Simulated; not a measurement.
# H2OF radical (built from SMILES F.[OH]): a barrier at many levels of theory

Aim: the barrier and energy of one elementary step (H1–O3 formed, H1–F2 broken) from LDA up to coupled cluster, on fixed structures, to see where each rung fails.

The runs use an electronic-structure code, Gaussian basis; single points in def2-TZVPP on PBE0-D4/def2-TZVP structures.

Levels: SPW92, PBE-D4, BLYP-D4, r2SCAN-D4, B97M-V, PBE0-D4, B3LYP-D4, r2SCAN0-D4, BHLYP-D4, CAM-B3LYP-D4, wB97X-V, wB97M-V, B2PLYP, PBE-QIDH, RPA on PBE, Hartree-Fock, MP2, CCSD, CCSD(T). The reference is CCSD(T) at the basis limit, from triple and quadruple zeta. Zero-point energies come from PBE0-D4 vibrations.

Cores are frozen in the correlated methods. Orbitals are unrestricted. B3LYP uses VWN-RPA correlation. B2PLYP carries no dispersion term here.

78 further runs of the same task are left out: 78 set aside as unsound or not needed.

### Step 1. The three structures

Charge 0, multiplicity 2. The folders r, ts and p hold the start, the saddle and the end; their coordinates stand in the first inputs.

| pair | r (Å) | ts (Å) | p (Å) |
| --- | --- | --- | --- |
| H1–O3 | 1.772 | 1.036 | 0.964 |
| H1–F2 | 0.934 | 1.304 | 2.110 |

### Step 2. SPW92/def2-TZVPP

Contents of r/in.yaml:

```yaml
crystal:
  periodic: [false, false, false]
  atoms:
    - {symbol: H, position_ang: [-0.713175, 0.321947, -0.006472]}
    - {symbol: F, position_ang: [-1.301037, 1.036142, -0.136932]}
    - {symbol: O, position_ang: [0.575883, -0.880171, 0.178076]}
    - {symbol: H, position_ang: [1.438229, -0.477916, -0.034672]}
basis:
  gaussian: {orbitals: def2-TZVPP}
magnetization: {spin_polarized: true, initial_magnetization: 1}
hamiltonian: {xc: lda}
```

Contents of ts/in.yaml:

```yaml
crystal:
  periodic: [false, false, false]
  atoms:
    - {symbol: H, position_ang: [-0.490941, -0.172418, -0.185804]}
    - {symbol: F, position_ang: [-0.909826, 1.044876, 0.020669]}
    - {symbol: O, position_ang: [0.308719, -0.662374, 0.254865]}
    - {symbol: H, position_ang: [1.091948, -0.210085, -0.089729]}
basis:
  gaussian: {orbitals: def2-TZVPP}
magnetization: {spin_polarized: true, initial_magnetization: 1}
hamiltonian: {xc: lda}
```

Contents of p/in.yaml:

```yaml
crystal:
  periodic: [false, false, false]
  atoms:
    - {symbol: H, position_ang: [-0.410701, -0.730681, -0.381090]}
    - {symbol: F, position_ang: [-0.724329, 1.286189, 0.152070]}
    - {symbol: O, position_ang: [0.219006, -0.537576, 0.322906]}
    - {symbol: H, position_ang: [0.915924, -0.017931, -0.093885]}
basis:
  gaussian: {orbitals: def2-TZVPP}
magnetization: {spin_polarized: true, initial_magnetization: 1}
hamiltonian: {xc: lda}
```

Each run has its own folder and the same command.

Run with:

```sh
$ dft run in.yaml --threads 2 --pin off --events-out ev --progress --plain --max-ram 4352MiB
```

Further steps of the session: PBE-D4/def2-TZVPP; BLYP-D4/def2-TZVPP; r2SCAN-D4/def2-TZVPP; B97M-V/def2-TZVPP; PBE0-D4/def2-TZVPP; B3LYP-D4/def2-TZVPP; r2SCAN0-D4/def2-TZVPP; BHLYP-D4/def2-TZVPP; CAM-B3LYP-D4/def2-TZVPP; wB97X-V/def2-TZVPP; wB97M-V/def2-TZVPP; B2PLYP/def2-TZVPP; PBE-QIDH/def2-TZVPP; RPA on PBE/def2-TZVPP; CCSD(T)/def2-TZVPP; MP2/def2-QZVPP; Vibrations of the start structure; Vibrations of the end structure.

**Question.** What will these runs give? Wanted: barrier, CCSD(T)/CBS; reverse barrier, CCSD(T)/CBS; step energy, CCSD(T)/CBS; barrier with zero-point energy; step energy with zero-point energy; imaginary mode at the saddle; largest T1 diagnostic.

**Answer**, as computed:

```
                          quantity      value
              barrier, CCSD(T)/CBS   1.093 eV
      reverse barrier, CCSD(T)/CBS   0.260 eV
          step energy, CCSD(T)/CBS  +0.832 eV
    barrier with zero-point energy   1.062 eV
step energy with zero-point energy  +0.913 eV
      imaginary mode at the saddle  846i cm⁻¹
             largest T1 diagnostic      0.056
```

The functionals run from BHLYP-D4, off by -0.011 eV, to SPW92, off by -1.223 eV, against CCSD(T)/CBS. By rung, the mean size of the error is: LDA 1.223, GGA 0.906, meta-GGA 0.602, hybrid 0.318, range-separated hybrid 0.343, double hybrid 0.152 eV. PBE-D4 gives a barrier 0.928 eV too low, outside chemical accuracy (1 kcal/mol, 0.043 eV). Every functional without exact exchange puts the barrier too low, the usual mark of self-interaction error, which favours the spread-out density of a saddle. The barrier rises with the share of exact exchange, from BLYP-D4 through B3LYP-D4 to BHLYP-D4 (-0.883, -0.526, -0.011 eV). Hartree-Fock, with no correlation, is off by +0.639 eV. Zero-point motion lowers the barrier by 0.030 eV. The T1 diagnostic is large here, over the usual mark for main-group molecules (transition-metal compounds often pass it harmlessly), so CCSD(T) itself may be off.

Timing: 134 of the runs behind this took 0.15 to 15 s of wall time each (median 0.8 s), on 2 threads of Arm Neoverse V1. For example: B3LYP/def2-TZVPP, 0.15 s; PBE/def2-TZVPP, 0.25 s; wB97X-V/def2-TZVPP (7 runs), 0.4 to 6.5 s each; BLYP-D4/def2-TZVPP (6 runs, 2 to 4 atoms), 0.15 to 2.3 s each; r2SCAN-D4/def2-TZVPP (6 runs, 2 to 4 atoms), 0.45 to 3.1 s each; PBE0-D4/def2-TZVP (2 runs, 4 atoms), 8.5 to 15 s each. The times give a sense of scale, and aren't a controlled comparison. The hosts were shared, and the program was a development build.
